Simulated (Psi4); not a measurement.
# CH5BN2 (SMILES NC1BN1) at r2SCAN/cc-pVDZ

Aim: the energy change on altering one bond length of CH5BN2 at r2SCAN/cc-pVDZ, from 2 runs. 

Program for the calculation: Psi4 1.11.

1 further run of the same task is left out (it didn't finish).

**1. Starting point**

CH5BN2: 9 atoms, total charge 0, spin state singlet. SMILES: `NC1BN1`. The shape is that of a PBE0-D4/def2-TZVP optimisation. This is one conformer, not always the lowest.

Bond lengths: N1–C2 1.431 Å, C2–B3 1.561 Å, C2–N4 1.467 Å, B3–N4 1.341 Å, N1–H5 1.010 Å, N1–H6 1.010 Å, C2–H7 1.092 Å, B3–H8 1.184 Å, N4–H9 1.004 Å. Some angles: N1–C2–B3 121.1°, N1–C2–N4 117.3°, B3–C2–N4 52.5°, C2–B3–N4 60.2°, C2–N4–B3 67.4°, N1–C2–H7 115.1°, B3–C2–H7 121.0°, N4–C2–H7 113.6°, C2–N1–H5 112.4°, C2–N1–H6 112.7°.

**2. Energy and forces at r2SCAN/cc-pVDZ**

The input, run.py:

```python
import numpy as np
from ase.calculators.psi4 import Psi4
from ase import Atoms

mol = Atoms(['N', 'C', 'B', 'N', 'H', 'H', 'H', 'H', 'H'], positions=[
    [0.142900, 1.194400, -0.640600],
    [-0.364200, -0.077200, -0.222300],
    [0.591200, -1.194100, 0.303200],
    [-0.130500, -0.469900, 1.171500],
    [0.784000, 1.117400, -1.417000],
    [-0.589900, 1.842600, -0.892400],
    [-1.366400, -0.317200, -0.582700],
    [1.414200, -2.039000, 0.194700],
    [-0.392800, -0.103200, 2.068300],
])
calc = Psi4(atoms=mol, method='r2scan', basis='cc-pVDZ', memory='1600MB', num_threads=1, charge=0, multiplicity=1, label='ch5bn2', reference='rks')
calc.psi4.set_options({'puream': True, 'e_convergence': 1e-09, 'd_convergence': 1e-08, 'scf_type': 'pk', 'dft_radial_points': 99, 'dft_spherical_points': 590})
mol.calc = calc

forces = mol.get_forces()
print(f'energy: {mol.get_potential_energy():.6f} eV')
print('forces / eV A^-1')
print(np.round(forces, 5))
```

On the command line:

```
$ python run.py
```

ch5bn2.dat:

```text
[...]
  Running in c1 symmetry.
[...]
  Nuclear repulsion =  109.448343715886125
[...]
  Multiplicity = 1
[...]
  Nalpha       = 15
  Nbeta        = 15
[...]
    Number of basis functions: 81
[...]
   @RKS iter   1:  -174.94097681241348    1.17556e-02   1.10945e-02 ADIIS/DIIS
[...]
   @RKS iter  12:  -175.33536330371516   -3.58114e-12   6.18199e-09 DIIS
[...]
    Orbital Energies [Eh]
    ---------------------
    Doubly Occupied:
       1A    -14.171050     2A    -14.144185     3A    -10.078997
       4A     -6.629672     5A     -0.895817     6A     -0.812724
       7A     -0.600511     8A     -0.508536     9A     -0.447316
      10A     -0.418492    11A     -0.401986    12A     -0.325814
      13A     -0.256058    14A     -0.237035    15A     -0.197341
[...]
  @RKS Final Energy:  -175.33536330371516
   => Energetics <=
    Nuclear Repulsion Energy =            109.4483437158861250
    One-Electron Energy =                -452.9108706270956191
    Two-Electron Energy =                 193.2634638371868050
    DFT Exchange-Correlation Energy =     -25.1363002296925018
    Empirical Dispersion Energy =           0.0000000000000000
    VV10 Nonlocal Energy =                  0.0000000000000000
    Total Energy =                       -175.3353633037151553
[...]
 Multipole Moments:
 ------------------------------------------------------------------------------------
     Multipole            Electronic (a.u.)      Nuclear  (a.u.)        Total (a.u.)
 ------------------------------------------------------------------------------------
 L = 1.  Multiply by 2.5417464519 to convert [e a0] to [Debye]
 Dipole X            :          0.4806551           -0.8489416           -0.3682865
 Dipole Y            :         -1.5626830            1.8335889            0.2709059
 Dipole Z            :          1.3372467           -1.3772831           -0.0400364
 Magnitude           :                                                    0.4589421
[...]
  -Total Gradient:
     Atom            X                  Y                   Z
    ------   -----------------  -----------------  -----------------
       1       -0.004452465614    -0.001233156691    -0.010595505154
       2        0.000149058655    -0.003584269179     0.007766466764
       3       -0.005671276449     0.005922516931     0.004079015476
       4        0.001540900531    -0.000175280159    -0.005923280020
       5       -0.003409538211     0.000703053770     0.006679245068
       6        0.005270008307    -0.003798661873     0.003681792794
       7        0.007585852022     0.002106853019     0.002066417582
       8       -0.002994804407     0.003066381267     0.000109023928
       9        0.002108119918    -0.003056979367    -0.007862349944
[...]
```

Standard output:

```text
energy: -4771.118255 eV
forces / eV A^-1
[[ 0.22895  0.06341  0.54484]
 [-0.00766  0.18431 -0.39937]
 [ 0.29163 -0.30455 -0.20975]
 [-0.07924  0.00901  0.30459]
 [ 0.17533 -0.03615 -0.34346]
 [-0.27099  0.19534 -0.18933]
 [-0.39008 -0.10834 -0.10626]
 [ 0.154   -0.15768 -0.00561]
 [-0.1084   0.1572   0.4043 ]]
```

Run time: 58 s. Hardware: 1 thread of Intel Xeon Platinum 8375C at 2.90GHz (Ice Lake), shared host; peak memory 1.1 GiB.

**3. The distorted shape: a single-point energy at r2SCAN/cc-pVDZ**

The input, job.json:

```json
{
 "schema_name": "qcschema_input",
 "schema_version": 1,
 "molecule": {
  "schema_name": "qcschema_molecule",
  "schema_version": 2,
  "symbols": ["N", "C", "B", "N", "H", "H", "H", "H", "H"],
  "geometry": [0.68548303, 1.88960896, -1.06780675, -0.27279708, -0.51336678, -0.27733432, 1.53264726, -2.62400189, 0.71571676, 0.16883191, -1.25546223, 2.35656596, 1.89698645, 1.74410005, -2.53499012, -1.11474944, 3.48200936, -1.68639159, -2.16668061, -0.96690105, -0.95839161, 3.08789186, -4.22063149, 0.51068148, -0.32684325, -0.56249966, 4.05127234],
  "molecular_charge": 0,
  "molecular_multiplicity": 1,
  "fix_symmetry": "c1"
 },
 "driver": "energy",
 "model": {
  "method": "r2scan",
  "basis": "cc-pVDZ"
 },
 "keywords": {
  "reference": "rks",
  "puream": true,
  "e_convergence": 1e-09,
  "d_convergence": 1e-08,
  "scf_type": "pk",
  "dft_radial_points": 99,
  "dft_spherical_points": 590,
  "scf_properties": ["DIPOLE", "WIBERG_LOWDIN_INDICES", "MULLIKEN_CHARGES"]
 }
}
```

On the command line:

```
$ psi4 --qcschema job.json -n 1 --memory 1600MB
```

stdout:

```text
[...]
  Running in c1 symmetry.
[...]
  Nuclear repulsion =  108.231898842404320
[...]
  Multiplicity = 1
[...]
  Nalpha       = 15
  Nbeta        = 15
[...]
    Number of basis functions: 81
[...]
   @RKS iter   1:  -174.87606590982938   -3.14008e-02   1.11796e-02 ADIIS/DIIS
[...]
   @RKS iter  12:  -175.29657476229471   -1.01181e-11   8.09396e-09 DIIS
[...]
    Orbital Energies [Eh]
    ---------------------
    Doubly Occupied:
       1A    -14.174044     2A    -14.166589     3A    -10.081998
       4A     -6.633274     5A     -0.896493     6A     -0.794357
       7A     -0.598362     8A     -0.509020     9A     -0.425442
      10A     -0.406412    11A     -0.395176    12A     -0.327387
      13A     -0.257512    14A     -0.237589    15A     -0.195570
[...]
  @RKS Final Energy:  -175.29657476229471
   => Energetics <=
    Nuclear Repulsion Energy =            108.2318988424043198
    One-Electron Energy =                -450.5183102032212901
    Two-Electron Energy =                 192.0214187443523315
    DFT Exchange-Correlation Energy =     -25.0315821458301073
    Empirical Dispersion Energy =           0.0000000000000000
    VV10 Nonlocal Energy =                  0.0000000000000000
    Total Energy =                       -175.2965747622947106
[...]
 Multipole Moments:
 ------------------------------------------------------------------------------------
     Multipole            Electronic (a.u.)      Nuclear  (a.u.)        Total (a.u.)
 ------------------------------------------------------------------------------------
 L = 1.  Multiply by 2.5417464519 to convert [e a0] to [Debye]
 Dipole X            :          0.6793986           -1.0403018           -0.3609032
 Dipole Y            :         -1.8159674            2.0028573            0.1868899
 Dipole Z            :          1.4378280           -1.4430373           -0.0052093
 Magnitude           :                                                    0.4064556
[...]
  Mulliken Charges: (a.u.)
   Center  Symbol    Alpha    Beta     Spin     Total
       1     N     3.65636  3.65636  0.00000 -0.31273
       2     C     2.96090  2.96090  0.00000  0.07821
       3     B     2.51522  2.51522  0.00000 -0.03043
       4     N     3.51353  3.51353  0.00000 -0.02707
       5     H     0.44337  0.44337  0.00000  0.11325
       6     H     0.44244  0.44244  0.00000  0.11512
       7     H     0.49804  0.49804  0.00000  0.00392
       8     H     0.51619  0.51619  0.00000 -0.03238
       9     H     0.45395  0.45395  0.00000  0.09211
   Total alpha = 15.00000, Total beta = 15.00000, Total charge =  0.00000
[...]
```

The result, in JSON:

```text
{
 "driver": "energy",
 "model": {
  "method": "r2scan",
  "basis": "cc-pVDZ"
 },
 "success": true,
 "return_result": -175.2965747622947,
 "properties": {
  "calcinfo_nbasis": 81,
  "calcinfo_nmo": 81,
  "calcinfo_nalpha": 15,
  "calcinfo_nbeta": 15,
  "calcinfo_natom": 9,
  "nuclear_repulsion_energy": 108.23189884240432,
  "return_energy": -175.2965747622947,
  "scf_one_electron_energy": -450.5183102032213,
  "scf_two_electron_energy": 192.02141874435233,
  "scf_xc_energy": -25.031582145830107,
  "scf_dipole_moment": [-0.36090324123098494, 0.18688992908168434, -0.005209299917220189],
  "scf_total_energy": -175.2965747622947,
  "scf_iterations": 12
 }
}
```

Run time: 49 s. Hardware: 1 thread of Intel Xeon Platinum 8375C at 2.90GHz (Ice Lake), shared host; peak memory 1 GiB.

**4. What came out**

At r2SCAN/cc-pVDZ:

```
                                                         quantity          value
                                        first shape: total energy  -175.33536 Eh
                                       first shape: dipole moment         1.17 D
                                         first shape: HOMO energy       -5.37 eV
                                         first shape: LUMO energy       -0.02 eV
                                       first shape: HOMO–LUMO gap        5.35 eV
                            first shape: largest force on an atom     0.594 eV/Å
                                    distorted shape: total energy  -175.29657 Eh
                                   distorted shape: dipole moment         1.03 D
                                     distorted shape: HOMO energy       -5.32 eV
                                     distorted shape: LUMO energy       -0.37 eV
                                   distorted shape: HOMO–LUMO gap        4.95 eV
energy change with the N1–H6 bond stretched from 1.010 to 1.313 Å       1.055 eV
```

In words: With the N1–H6 bond stretched from 1.010 to 1.313 Å the energy rises by 1.06 eV (102 kJ/mol). The first shape isn't relaxed at this level, so the change isn't measured from a minimum. The largest force (first shape) is 0.59 eV/Å: the shape isn't a stationary point for this species at this level.
